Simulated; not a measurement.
# Hf3N2: the cost of one run

Method: DFT PBE, scalar-relativistic, plane waves, PAW.

1 further run of the same task is left out (it didn't finish).

### 1 The structure to begin with

Symmetry: P321, No. 150, trigonal system. Conventional cell: a = 3.671 Å, b = 3.671 Å, c = 5.717 Å, α = 90.00°, β = 90.00°, γ = 120.00°. Hf (site symmetry 2) has 2 Hf at 1.59 Å and 2 N at 2.00 Å as nearest neighbours. N (site symmetry 3) has 3 Hf at 2.00 Å as nearest neighbours.

As a file:

```xyz
5
Lattice="3.6712 0.0000 0.0000 -1.8356 3.1794 0.0000 0.0000 0.0000 5.7170" Properties=species:S:1:pos:R:3 pbc="T T T"
Hf    0.4589    0.7948    0.0000
Hf    2.7534    0.0000    0.0000
Hf   -1.3767    2.3845    0.0000
N     0.0000    2.1196    1.4292
N     1.8356    1.0598    4.2877
```

(A quick probe on a coarse mesh, which set the mesh and smearing, is not shown.)

### 3 Rough relaxation on the coarse mesh

The input, input.yaml:

```yaml
crystal:
  lattice:
    - [3.6712050249, 0.0, 0.0]
    - [-1.8356025125, 3.1793568141, 0.0]
    - [0.0, 0.0, 5.7169909285]
  atoms:
    - { symbol: Hf, position: [0.25, 0.25, 0.0] }
    - { symbol: Hf, position: [0.75, 0.0, 0.0] }
    - { symbol: Hf, position: [0.0, 0.75, 0.0] }
    - { symbol: "N", position: [0.3333333333, 0.6666666667, 0.25] }
    - { symbol: "N", position: [0.6666666667, 0.3333333333, 0.75] }
basis:
  ecutwfc: 420
kpoints:
  mp_grid: { grid: [6, 6, 4] }
hamiltonian:
  xc: pbe
scf:
  occupations: { method: gaussian, width: 0.1 }
  lower_state_search: "off"
output:
  forces: true
  stress: true
  eigenvalues: true
relax:
  adjacent_minimum: "off"
  f_tol: 0.04
  max_steps: 70
  cell: { stress_tol: 0.4 }
```

Launch:

```console
$ dft run input.yaml --threads 1 --pin off --max-ram 2560MiB --backend cpu --events-out ev --progress --plain --runs-dir out
```

Q: Estimate wall time and peak memory on 1 thread of Intel Xeon 6975P-C (Granite Rapids), shared host.

About 3.1 min, with a peak of 0.53 GiB.
